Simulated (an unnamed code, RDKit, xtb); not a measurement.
**C6H5NOS: ranking a sample of isomers**

A sample of isomers of C6H5NOS is drawn. Aim: find which of them has the lowest free energy at 298.15 K, then its properties. The sample is small against all isomers, and the most stable one of this formula need not be in it.

Plan: many cheap relaxations first (GFN2-xTB), then density-functional screening, relaxation at PBE0-D3(BJ)/def2-SVP, vibrations (at GFN2-xTB) and a final energy. The numbers are computed, not measured.

## Step 1: Drawing up candidates

Isomers were taken from a list of plausible structures; this is a sample, not all of them. That gives 14 candidates.

```csv
label,SMILES,spin
c059,N#CCOc1ccsc1,singlet
c219,C#Cc1ncoc1CS,singlet
c305,O=Cc1cnccc1S,singlet
c351,CC1=COC(=S)[C@@H]1C#N,singlet
c354,N=Cc1csccc1=O,singlet
c485,Nc1cc2sccc2o1,singlet
c527,SCC#Cc1ncco1,singlet
c573,C=Cc1sncc1C=O,singlet
c579,COc1cc(C#N)cs1,singlet
c582,N#Cc1sccc1CO,singlet
c587,C#C/C(C#N)=C\[S@](C)=O,singlet
c628,C=C(C#CC(N)=S)C=O,singlet
c722,C#C[C@@H]1C[C@@H](C#N)[S@]1=O,singlet
c992,C=Cc1cc(C=O)ns1,singlet
```

Candidates are built by distance geometry, with a force field where one applies, in up to four conformers (letters a to d).

## Step 2: First filter: tight binding

All 31 starts are relaxed the same way. One of them, c354a (taken from a list of plausible isomers, embedded by distance geometry and MMFF94), in full:

start.xyz reads:

```xyz
14
c354a
C     -2.504364    -1.913706     1.138437
C     -1.865975    -1.980067    -0.212125
C     -1.913783    -0.856219    -1.031594
C     -0.571995    -2.277213    -2.852332
C     -0.571271    -3.275676    -2.009521
C     -1.279278    -3.237226    -0.704954
N     -3.148174    -0.947877     1.721010
O     -1.182593    -4.210532     0.059603
S     -1.229788    -0.748861    -2.615116
H     -3.189970    -0.114209     1.153718
H     -2.418446    -2.847721     1.699369
H     -2.377235     0.016954    -0.693056
H     -0.089550    -2.442913    -3.816239
H     -0.111617    -4.218256    -2.259438
```

Launch:

```sh
xtb start.xyz --gfn 2 --opt
```

The log of the run, cut to the lines that bear on the results:

```text
* xtb version 6.7.1
[...]
          :  # basis functions                  47          :
[...]
          :  # electrons                        46          :
[...]
          :  Hamiltonian                  GFN2-xTB          :
[...]
          :  net charge                          0          :
          :  unpaired electrons                  0          :
[...]
   *** convergence criteria satisfied after 13 iterations ***
[...]
   *** GEOMETRY OPTIMIZATION CONVERGED AFTER 7 ITERATIONS ***
[...]
   *** convergence criteria satisfied after 3 iterations ***
[...]
         ::                     SUMMARY                     ::
         :::::::::::::::::::::::::::::::::::::::::::::::::::::
         :: total energy             -25.552260461496 Eh    ::
         :: gradient norm              0.000806327068 Eh/a0 ::
         :: HOMO-LUMO gap              2.099412103488 eV    ::
         ::.................................................::
         :: SCC energy               -25.899555791856 Eh    ::
         :: -> isotropic ES            0.039699428767 Eh    ::
         :: -> anisotropic ES          0.002409197265 Eh    ::
         :: -> anisotropic XC          0.015994346891 Eh    ::
         :: -> dispersion             -0.012938636031 Eh    ::
         :: repulsion energy           0.347295330359 Eh    ::
         :: add. restraining           0.000000000000 Eh    ::
         :: total charge              -0.000000000000 e     ::
         :::::::::::::::::::::::::::::::::::::::::::::::::::::
[...]
        23        2.0000           -0.3827821             -10.4160 (HOMO)
        24                         -0.3056302              -8.3166 (LUMO)
[...]
     #   Z          covCN         q      C6AA      α(0)
     1   6          2.825     0.087    26.058     8.364
     2   6          2.983    -0.032    28.795     8.802
     3   6          2.893     0.004    27.934     8.665
     4   6          2.885     0.001    28.010     8.677
     5   6          2.940    -0.058    29.441     8.899
     6   6          2.825     0.225    23.282     7.906
     7   7          1.772    -0.294    28.438     7.897
     8   8          0.858    -0.395    21.574     6.227
     9  16          2.039     0.029   139.855    19.904
    10   1          0.860     0.138     1.486     1.909
    11   1          0.925     0.083     1.950     2.184
    12   1          0.926     0.068     2.111     2.272
    13   1          0.926     0.069     2.100     2.266
    14   1          0.925     0.076     2.018     2.221
[...]
molecular dipole:
                 x           y           z       tot (Debye)
 q only:        0.253       1.034      -1.379
   full:        0.448       1.039      -1.813       5.432
molecular quadrupole (traceless):
[...]
          | TOTAL ENERGY              -25.552260461496 Eh   |
          | GRADIENT NORM               0.000806327068 Eh/α |
          | HOMO-LUMO GAP               2.099412103488 eV   |
           -------------------------------------------------
[...]
```

## Step 3: The minima found

31 of the 31 relaxations converged. 31 distinct structures remain, the lowest 22 here:

```csv
label,start,SMILES after,spin,energy (kcal/mol)
c485a,drawn,Nc1cc2sccc2o1,singlet,0.0
c305b,drawn,O=Cc1cnccc1S,singlet,8.6
c305a,drawn,O=Cc1cnccc1S,singlet,12.1
c573c,drawn,C=Cc1sncc1C=O,singlet,25.6
c579b,drawn,COc1cc(C#N)cs1,singlet,26.0
c579a,drawn,COc1cc(C#N)cs1,singlet,27.0
c573b,drawn,C=Cc1sncc1C=O,singlet,27.2
c992b,drawn,C=Cc1cc(C=O)ns1,singlet,27.4
c351a,drawn,CC1=COC(=S)[C@@H]1C#N,singlet,27.8
c573d,drawn,C=Cc1sncc1C=O,singlet,27.9
c992a,drawn,C=Cc1cc(C=O)ns1,singlet,28.2
c573a,drawn,C=Cc1sncc1C=O,singlet,28.9
c582a,drawn,N#Cc1sccc1CO,singlet,29.5
c582b,drawn,N#Cc1sccc1CO,singlet,30.3
c582c,drawn,N#Cc1sccc1CO,singlet,30.6
c059c,drawn,N#CCOc1ccsc1,singlet,32.6
c059b,drawn,N#CCOc1ccsc1,singlet,33.8
c527a,drawn,SCC#Cc1ncco1,singlet,34.1
c059a,drawn,N#CCOc1ccsc1,singlet,35.5
c219b,drawn,C#Cc1ncoc1CS,singlet,36.1
c527b,drawn,SCC#Cc1ncco1,singlet,36.3
c219a,drawn,C#Cc1ncoc1CS,singlet,36.4
```

## Step 4: Screening with a density functional

A choice of the minima (the low ones first, few conformers of a pattern, up to a cap) and the lowest that fell apart get a single point at r2SCAN-D4/def2-SVP on the tight-binding geometry, and one at HF/STO-3G for comparison. The lowest singlets are also tried as triplets at the same geometry (label ending in t). Within 30 kcal/mol but not screened, among others: c573d, c573a. The first, c485a:

input.yaml reads:

```yaml
crystal:
  periodic: [false, false, false]
  atoms:
    - symbol: C
      position_ang: [-2.270019, -1.334522, 0.397216]
    - symbol: C
      position_ang: [-1.495345, -2.423972, 0.699298]
    - symbol: C
      position_ang: [-0.998258, -2.863969, -0.551397]
    - symbol: C
      position_ang: [-0.288936, -3.394863, -2.838646]
    - symbol: C
      position_ang: [-1.104890, -2.307055, -2.832904]
    - symbol: C
      position_ang: [-1.507830, -2.009104, -1.517989]
    - symbol: "N"
      position_ang: [-2.938959, -0.457093, 1.219524]
    - symbol: O
      position_ang: [-2.297204, -1.068419, -0.934519]
    - symbol: S
      position_ang: [0.002578, -4.070243, -1.262564]
    - symbol: H
      position_ang: [-3.643676, 0.088337, 0.746649]
    - symbol: H
      position_ang: [-3.241219, -0.847649, 2.097872]
    - symbol: H
      position_ang: [-1.310878, -2.835354, 1.668276]
    - symbol: H
      position_ang: [0.175956, -3.861390, -3.682965]
    - symbol: H
      position_ang: [-1.394724, -1.759550, -3.709711]
basis:
  gaussian:
    orbitals: def2-SVP
hamiltonian:
  xc: {name: r2SCAN}
  dispersion: d4
scf:
  lower_state_search: "off"
```

Launch:

```sh
dft run input.yaml --threads 4 --pin off --max-ram 7830MiB --events-out events.jsonl --progress --plain --runs-dir runs
```

The log of the run, cut to the lines that bear on the results:

```text
Warning: RAYON_NUM_THREADS=4 ignored (pool sized by the plan → 4); use --threads N
Functional definition: r2SCAN
  name "r2SCAN"
[...]
1758 factors; their error is unknown
[...]
mean field -20658.08327656 eV, -759.1705578619 hartree, gradient 1.9e-6 eV, S^2 0.000000; 0 other end points of the search recorded, 0 dependent functions left out
reference -20658.08328666 eV, -759.1705582329 hartree; 36, 36 occupied and 119, 119 virtual orbitals, 1758 factors
Total energy: -20658.20061384 eV, -759.1748699271 hartree
Checks for a lower state left out: stability, starts, cluster_reference, orbital_swaps, neighbouring_geometries, increment
```

Run time: 2.1 s. Hardware: 4 threads of Arm Neoverse V2, shared host; peak memory 0.22 GiB.

Relative energies in kcal/mol, each column from its lowest structure that stays in one piece:

```csv
label,SMILES,spin,GFN2-xTB,HF/STO-3G,r2SCAN-D4/def2-SVP
c305b,O=Cc1cnccc1S,singlet,8.6,14.8,0.0
c305a,O=Cc1cnccc1S,singlet,12.1,14.3,5.5
c485a,Nc1cc2sccc2o1,singlet,0.0,0.0,11.0
c582a,N#Cc1sccc1CO,singlet,29.5,8.7,20.2
c573c,C=Cc1sncc1C=O,singlet,25.6,36.2,24.2
c992b,C=Cc1cc(C=O)ns1,singlet,27.4,37.0,24.8
c992a,C=Cc1cc(C=O)ns1,singlet,28.2,37.7,25.6
c573b,C=Cc1sncc1C=O,singlet,27.2,37.4,25.8
c579a,COc1cc(C#N)cs1,singlet,27.0,1.6,27.2
c579b,COc1cc(C#N)cs1,singlet,26.0,4.8,27.8
c351a,CC1=COC(=S)[C@@H]1C#N,singlet,27.8,15.8,33.8
c305bt,O=Cc1cnccc1S,triplet,–,–,66.3
c485at,Nc1cc2sccc2o1,triplet,–,–,82.3
```

Measured from c305b, GFN2-xTB misplaces c485a by 20 kcal/mol against r2SCAN-D4/def2-SVP, so minima dropped on its energies alone could hide the lowest isomer.

## Step 5: Refinement at PBE0-D3(BJ)/def2-SVP

3 candidates are relaxed at PBE0-D3(BJ)/def2-SVP (chosen among the lowest in one piece, one conformer a pattern). The first, c305b:

input.yaml reads:

```yaml
basis:
  gaussian:
    orbitals: def2-SVP
crystal:
  periodic: [false, false, false]
  atoms:
    - {symbol: C, position_ang: [-1.306941, -2.555474, 1.250959]}
    - {symbol: C, position_ang: [-1.394293, -2.078115, -0.116395]}
    - {symbol: C, position_ang: [-0.685412, -0.916132, -0.463866]}
    - {symbol: C, position_ang: [-1.385578, -0.970062, -2.612161]}
    - {symbol: C, position_ang: [-2.125807, -2.113632, -2.409046]}
    - {symbol: C, position_ang: [-2.145562, -2.698470, -1.138705]}
    - {symbol: N, position_ang: [-0.673670, -0.375243, -1.656597]}
    - {symbol: O, position_ang: [-1.857333, -3.535313, 1.715505]}
    - {symbol: S, position_ang: [-3.091828, -4.141536, -0.913446]}
    - {symbol: H, position_ang: [-0.662960, -1.929623, 1.893298]}
    - {symbol: H, position_ang: [-0.096451, -0.408646, 0.290522]}
    - {symbol: H, position_ang: [-1.348440, -0.494682, -3.582775]}
    - {symbol: H, position_ang: [-2.689715, -2.565816, -3.209480]}
    - {symbol: H, position_ang: [-2.779515, -4.263584, 0.388403]}
hamiltonian:
  xc: pbe0
  dispersion: d3bj
scf:
  lower_state_search: "off"
relax:
  f_tol: 0.006
```

Launch:

```sh
dft run input.yaml --threads 4 --pin off --max-ram 7830MiB --events-out events.jsonl --progress --plain --runs-dir runs
```

The log of the run, cut to the lines that bear on the results:

```text
Warning: RAYON_NUM_THREADS=4 ignored (pool sized by the plan → 4); use --threads N
[...]
Functional definition: PBE0
  name "PBE0"
[...]
1761 factors; integrals over basis functions are off by at most 3.0e-4 eV
[...]
mean field -20649.75588470 eV, -758.8645318556 hartree, gradient 2.0e-6 eV, S^2 0.000000; 0 other end points of the search recorded, 0 dependent functions left out
[...]
reference -20649.75590907 eV, -758.8645327510 hartree; 36, 36 occupied and 119, 119 virtual orbitals, 1761 factors
relax step   1: F+E_penalty+E_count = -20650.16520838 eV  Δ(F+E_penalty+E_count) = +0.000e0 eV  max|allowed force component| = 6.735e-1 eV/Å  Δτ_max = 0.0000 Å  (19 SCF iters, accepted)
[...]
relax step   4: F+E_penalty+E_count = -20650.20858095 eV  Δ(F+E_penalty+E_count) = -1.043e-4 eV  max|allowed force component| = 7.116e-2 eV/Å  Δτ_max = 0.0076 Å  (16 SCF iters, accepted)
[...]
Atom 5 at    -2.158176    -2.712991    -1.144501 Å, force    -0.000601     0.000353    -0.001379 eV/Å
Atom 6 at    -0.660723    -0.360185    -1.657310 Å, force     0.000483    -0.000488    -0.000414 eV/Å
Atom 7 at    -1.837684    -3.522680     1.741137 Å, force     0.000856     0.001099    -0.000002 eV/Å
Atom 8 at    -3.107527    -4.156408    -0.929837 Å, force     0.001652     0.002157     0.000843 eV/Å
Atom 9 at    -0.648969    -1.903084     1.902220 Å, force     0.001477     0.000913     0.001077 eV/Å
Atom 10 at    -0.096893    -0.428483     0.324874 Å, force     0.000139     0.000743    -0.000317 eV/Å
Atom 11 at    -1.358111    -0.498119    -3.601897 Å, force    -0.000101     0.000359    -0.001502 eV/Å
Atom 12 at    -2.692486    -2.552791    -3.239973 Å, force     0.000288    -0.000474     0.000889 eV/Å
Atom 13 at    -2.789576    -4.284402     0.392214 Å, force    -0.001311    -0.001202    -0.001454 eV/Å
Dipole moment:     0.015615     0.075996    -0.122455 e Å
Checks for a lower state left out: stability, starts, cluster_reference, orbital_swaps, neighbouring_geometries, increment
```

It took 12 s on 4 threads of Arm Neoverse V2, shared host; peak memory 0.44 GiB.

Energy change by step (eV): 0.0000, -0.0379, -0.0433, -0.0434, -0.0437.

After the run. Bond lengths: C1–C2 1.464 Å, C2–C3 1.406 Å, C4–C5 1.388 Å, C2–C6 1.417 Å, C5–C6 1.403 Å, C3–N7 1.320 Å, C4–N7 1.337 Å, C1–O8 1.215 Å, C6–S9 1.741 Å, C1–H10 1.117 Å, C3–H11 1.099 Å, C4–H12 1.096 Å, C5–H13 1.092 Å, S9–H14 1.366 Å. Some angles: C1–C2–C3 116.9°, C1–C2–C6 125.2°, C3–C2–C6 117.9°, C2–C1–O8 126.7°, C2–C3–N7 125.2°, C4–C5–C6 119.5°, C5–C4–N7 124.3°, C2–C6–C5 116.7°, C2–C6–S9 124.8°, C5–C6–S9 118.4°.

## Step 6: Ranking at PBE0-D3(BJ)/def2-SVP

```csv
label,spin,r2SCAN-D4/def2-SVP (kcal/mol),"PBE0-D3(BJ)/def2-SVP, relaxed (kcal/mol)",time
c305b,singlet,0.0,0.0,12 s
c485a,singlet,11.0,9.0,19 s
c582a,singlet,20.2,19.4,26 s
```

c305b: Bond lengths: C1–C2 1.464 Å, C2–C3 1.406 Å, C4–C5 1.388 Å, C2–C6 1.417 Å, C5–C6 1.403 Å, C3–N7 1.320 Å, C4–N7 1.337 Å, C1–O8 1.215 Å, C6–S9 1.741 Å, C1–H10 1.117 Å, C3–H11 1.099 Å, C4–H12 1.096 Å, C5–H13 1.092 Å, S9–H14 1.366 Å. Some angles: C1–C2–C3 116.9°, C1–C2–C6 125.2°, C3–C2–C6 117.9°, C2–C1–O8 126.7°, C2–C3–N7 125.2°, C4–C5–C6 119.5°, C5–C4–N7 124.3°, C2–C6–C5 116.7°, C2–C6–S9 124.8°, C5–C6–S9 118.4°.

c485a: Bond lengths: C1–C2 1.375 Å, C2–C3 1.432 Å, C4–C5 1.373 Å, C3–C6 1.380 Å, C5–C6 1.413 Å, C1–N7 1.371 Å, C1–O8 1.355 Å, C6–O8 1.361 Å, C3–S9 1.720 Å, C4–S9 1.740 Å, N7–H10 1.014 Å, N7–H11 1.012 Å, C2–H12 1.086 Å, C4–H13 1.089 Å, C5–H14 1.089 Å. Some angles: C1–C2–C3 104.2°, C2–C1–N7 132.6°, C2–C1–O8 112.4°, N7–C1–O8 114.9°, C2–C3–C6 107.0°, C2–C3–S9 143.0°, C6–C3–S9 110.0°, C4–C5–C6 109.4°, C5–C4–S9 113.4°, C3–C6–C5 116.0°.

c582a: Bond lengths: C1–C2 1.415 Å, C3–C4 1.371 Å, C2–C5 1.385 Å, C4–C5 1.421 Å, C5–C6 1.503 Å, C1–N7 1.161 Å, C6–O8 1.399 Å, C2–S9 1.732 Å, C3–S9 1.710 Å, C3–H10 1.090 Å, C4–H11 1.090 Å, C6–H12 1.103 Å, C6–H13 1.107 Å, O8–H14 0.964 Å. Some angles: C1–C2–C5 126.9°, C1–C2–S9 121.1°, C5–C2–S9 112.0°, C2–C1–N7 179.4°, C3–C4–C5 112.8°, C4–C3–S9 112.5°, C2–C5–C4 111.5°, C2–C5–C6 125.1°, C4–C5–C6 123.4°, C5–C6–O8 112.6°.

## Step 7: Are they minima? Harmonic frequencies

The lowest few in one piece go on as finalists. In this search the thermal terms come from GFN2-xTB at its own nearest minimum. The first, c305b:

start.xyz reads:

```xyz
14
c305b
C     -1.298702    -2.545583     1.259996
C     -1.400610    -2.083178    -0.125701
C     -0.685650    -0.919985    -0.461751
C     -1.379460    -0.963648    -2.609947
C     -2.128938    -2.114790    -2.413309
C     -2.158176    -2.712991    -1.144501
N     -0.660723    -0.360185    -1.657310
O     -1.837684    -3.522680     1.741137
S     -3.107527    -4.156408    -0.929837
H     -0.648969    -1.903084     1.902220
H     -0.096893    -0.428483     0.324874
H     -1.358111    -0.498119    -3.601897
H     -2.692486    -2.552791    -3.239973
H     -2.789576    -4.284402     0.392214
```

Launch:

```sh
xtb start.xyz --gfn 2 --ohess tight
```

The log of the run, cut to the lines that bear on the results:

```text
* xtb version 6.7.1
[...]
          :  # basis functions                  47          :
[...]
          :  # electrons                        46          :
[...]
          :  Hamiltonian                  GFN2-xTB          :
[...]
          :  net charge                          0          :
          :  unpaired electrons                  0          :
[...]
   *** convergence criteria satisfied after 13 iterations ***
[...]
   *** GEOMETRY OPTIMIZATION CONVERGED AFTER 7 ITERATIONS ***
[...]
   *** convergence criteria satisfied after 3 iterations ***
[...]
         ::                     SUMMARY                     ::
         :::::::::::::::::::::::::::::::::::::::::::::::::::::
         :: total energy             -25.597915563134 Eh    ::
         :: gradient norm              0.000329894381 Eh/a0 ::
         :: HOMO-LUMO gap              2.015925640287 eV    ::
         ::.................................................::
         :: SCC energy               -25.932109595065 Eh    ::
         :: -> isotropic ES            0.031288241429 Eh    ::
         :: -> anisotropic ES         -0.000406284801 Eh    ::
         :: -> anisotropic XC          0.015027191600 Eh    ::
         :: -> dispersion             -0.013251668709 Eh    ::
         :: repulsion energy           0.334194031931 Eh    ::
         :: add. restraining           0.000000000000 Eh    ::
         :: total charge              -0.000000000000 e     ::
         :::::::::::::::::::::::::::::::::::::::::::::::::::::
[...]
        23        2.0000           -0.3921244             -10.6702 (HOMO)
        24                         -0.3180406              -8.6543 (LUMO)
[...]
molecular dipole:
                 x           y           z       tot (Debye)
 q only:        0.132       0.377      -0.431
   full:        0.173       0.346      -0.230       1.145
molecular quadrupole (traceless):
[...]
          | TOTAL ENERGY              -25.597915563137 Eh   |
          | TOTAL ENTHALPY            -25.495933008553 Eh   |
          | TOTAL FREE ENERGY         -25.537399485878 Eh   |
          | GRADIENT NORM               0.000329858120 Eh/α |
[...]
```

## Step 8: Thermal terms of the finalists

As xtb prints them, at 298.15 K, with its own treatment of low modes:

```csv
label,SMILES,spin,lowest mode (cm⁻¹),zero-point (kcal/mol),G − E (kcal/mol)
c305b,O=Cc1cnccc1S,singlet,106,58.5,38.0
c485a,Nc1cc2sccc2o1,singlet,146,61.2,41.2
c582a,N#Cc1sccc1CO,singlet,32,59.6,38.2
```

## Step 9: Last filter: a higher level

Each finalist gets a single point at CCSD(T)/def2-SVP + MP2/def2-TZVPP - MP2/def2-SVP.

c305b, CCSD(T)/def2-SVP:

input.yaml reads:

```yaml
crystal:
  periodic: [false, false, false]
  atoms:
    - {symbol: C, position_ang: [-1.298702, -2.545583, 1.259996]}
    - {symbol: C, position_ang: [-1.400610, -2.083178, -0.125701]}
    - {symbol: C, position_ang: [-0.685650, -0.919985, -0.461751]}
    - {symbol: C, position_ang: [-1.379460, -0.963648, -2.609947]}
    - {symbol: C, position_ang: [-2.128938, -2.114790, -2.413309]}
    - {symbol: C, position_ang: [-2.158176, -2.712991, -1.144501]}
    - {symbol: "N", position_ang: [-0.660723, -0.360185, -1.657310]}
    - {symbol: O, position_ang: [-1.837684, -3.522680, 1.741137]}
    - {symbol: S, position_ang: [-3.107527, -4.156408, -0.929837]}
    - {symbol: H, position_ang: [-0.648969, -1.903084, 1.902220]}
    - {symbol: H, position_ang: [-0.096893, -0.428483, 0.324874]}
    - {symbol: H, position_ang: [-1.358111, -0.498119, -3.601897]}
    - {symbol: H, position_ang: [-2.692486, -2.552791, -3.239973]}
    - {symbol: H, position_ang: [-2.789576, -4.284402, 0.392214]}
basis:
  gaussian:
    orbitals: def2-SVP
correlation:
  method: ccsd_t
  frozen_orbitals: {O: 1, "N": 1, C: 1, H: 0, S: 5}
```

Launch:

```sh
dft run input.yaml --threads 4 --pin off --max-ram 7830MiB --events-out events.jsonl --progress --plain --runs-dir runs
```

The log of the run, cut to the lines that bear on the results:

```text
Warning: RAYON_NUM_THREADS=4 ignored (pool sized by the plan → 4); use --threads N
Functional definition: HF
  name "HF"
[...]
1565 factors; integrals over basis functions are off by at most 1.3e-3 eV
[...]
mean field -20586.72178390 eV, -756.5480713771 hartree, gradient 3.6e-6 eV, S^2 0.000000; 0 other end points of the search recorded, 0 dependent functions left out; unrestricted orbitals would lower it
13 core orbitals not correlated: weight in the atoms' cores, before any rotation towards them, 1.000 or more for the frozen orbitals, at most 0.000 for the correlated occupied ones
reference -20586.72178390 eV, -756.5480713771 hartree; 23, 23 occupied and 119, 119 virtual orbitals, 1565 factors
second order -33.77839693 eV of doubles, -0.00000000 eV of singles
cycle   1  -33.65810617 eV  change    1.2e-1 eV  update   1.7e-1
[...]
cycle  11  -34.95409706 eV  change    5.4e-5 eV  update   2.1e-5
perturbative correction -1.54019656 eV, -0.0566011796 hartree
Total energy: -20623.21607752 eV, -757.8892119309 hartree
```

It took 42 s on 4 threads of Arm Neoverse V2, shared host; peak memory 1.6 GiB.

(Part 1 of 2 ends here.)
